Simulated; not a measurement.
A first try at a ladder of methods at one geometry of C₂H₆BNSe, SMILES BCN=C[SeH], using the program's Python interface.

`methods.py`:
```python
from pathlib import Path

import dft as az
import numpy as np

GEOMETRY = '''
B    -0.62500    1.65990    1.11780
C    -0.83130    0.34800    0.29230
N     0.44700   -0.19200    0.00290
C     0.70820   -1.28210   -0.63490
Se    2.40290   -1.96640   -0.98240
H     0.03530    1.73210    2.05000
H    -1.56510    2.44940    1.13700
H    -1.38040   -0.35080    0.89360
H    -1.35720    0.57710   -0.61690
H    -0.22000   -1.85260   -0.97260
H     2.45110   -1.17950   -2.26630
'''

geometry = az.Crystal.molecule()
for line in GEOMETRY.strip().splitlines():
    symbol, *xyz = line.split()
    geometry = geometry.atom(symbol, [float(v) for v in xyz])

job = (
    geometry.calculation()
    .basis(gaussian='def2-SVP')
    .kpoints(2, 2, 2)
)

print('functional    E (Ha)        dipole (D)   HOMO (eV)  LUMO (eV)')
for name in ['revpbe', 'hse06', 'pbe', 'hf']:
    rep = job.functional(name).forces().orbitals().run(runs_dir='runs').report
    lines = Path(rep['orbitals_path']).read_text().splitlines()
    field_of = lambda key: [line.split('=')[1].strip() for line in lines if line.startswith(key)]
    orbitals = [(27.211386 * float(e), s, float(n)) for e, s, n in zip(field_of('Ene='), field_of('Spin='), field_of('Occup='))]
    homo = max(e for e, _, n in orbitals if n > 0.5)
    lumo = min(e for e, _, n in orbitals if n < 0.5)
    dipole = 4.803205 * np.linalg.norm(rep['charge_distribution']['dipole_moment_e_ang'])
    print(f'{name:10s} {rep["free_energy_ev"] / 27.211386246:14.6f} {dipole:9.3f} {homo:11.3f} {lumo:10.3f}')
```

```console
$ python methods.py
functional    E (Ha)        dipole (D)   HOMO (eV)  LUMO (eV)
Traceback (most recent call last):
  File "methods.py", line 33, in <module>
    rep = job.functional(name).forces().orbitals().run(runs_dir='runs').report
          ~~~~~~~~~~~~~~~~~~~~~~~~~~~~~~~~~~~~~~~~~~~~^^^^^^^^^^^^^^^^^
  ...
dft.RefusalError: invalid value for `basis.gaussian`: such a run doesn't read kpoints; remove what it names
```
(Library frames cut from the traceback.)

Find the fault and give the corrected script.

The fault: a molecule in a Gaussian basis takes no k-points. The change:

`methods.py`:
```python
from pathlib import Path

import dft as az
import numpy as np

GEOMETRY = '''
B    -0.62500    1.65990    1.11780
C    -0.83130    0.34800    0.29230
N     0.44700   -0.19200    0.00290
C     0.70820   -1.28210   -0.63490
Se    2.40290   -1.96640   -0.98240
H     0.03530    1.73210    2.05000
H    -1.56510    2.44940    1.13700
H    -1.38040   -0.35080    0.89360
H    -1.35720    0.57710   -0.61690
H    -0.22000   -1.85260   -0.97260
H     2.45110   -1.17950   -2.26630
'''

geometry = az.Crystal.molecule()
for line in GEOMETRY.strip().splitlines():
    symbol, *xyz = line.split()
    geometry = geometry.atom(symbol, [float(v) for v in xyz])

job = geometry.calculation().basis(gaussian='def2-SVP')

print('functional    E (Ha)        dipole (D)   HOMO (eV)  LUMO (eV)')
for name in ['revpbe', 'hse06', 'pbe', 'hf']:
    rep = job.functional(name).forces().orbitals().run(runs_dir='runs').report
    lines = Path(rep['orbitals_path']).read_text().splitlines()
    field_of = lambda key: [line.split('=')[1].strip() for line in lines if line.startswith(key)]
    orbitals = [(27.211386 * float(e), s, float(n)) for e, s, n in zip(field_of('Ene='), field_of('Spin='), field_of('Occup='))]
    homo = max(e for e, _, n in orbitals if n > 0.5)
    lumo = min(e for e, _, n in orbitals if n < 0.5)
    dipole = 4.803205 * np.linalg.norm(rep['charge_distribution']['dipole_moment_e_ang'])
    print(f'{name:10s} {rep["free_energy_ev"] / 27.211386246:14.6f} {dipole:9.3f} {homo:11.3f} {lumo:10.3f}')
```

After the fix:

```console
$ python methods.py
functional    E (Ha)        dipole (D)   HOMO (eV)  LUMO (eV)
revpbe       -2560.224254     1.702      -5.220     -2.546
hse06        -2559.979741     1.819      -6.298     -1.997
pbe          -2559.888176     1.722      -5.258     -2.670
hf           -2557.694375     1.907      -9.534      2.165
```

Caveats:
- Total energies depend on the basis set; only differences at equal settings carry meaning.
- The geometry is a force-field or estimated start, not a minimum of this method, and the basis set is short of its limit. A lower total doesn't mark the better method: functionals have no common bound, and MP2 and coupled cluster aren't variational.
- Levels such as HOMO and LUMO are orbital energies: with these approximate functionals they aren't the ionisation energy and electron affinity, and their gap isn't the fundamental gap.
- hse06 follows the composition of plane-wave codes, whose totals differ by tens of mHa, up to about 0.1 Ha, from the form usual in Gaussian-basis programs (wpbeh).
- Finished in 20 s on 1 thread of Arm Neoverse V1, with other jobs on the host, peak memory 0.34 GiB.
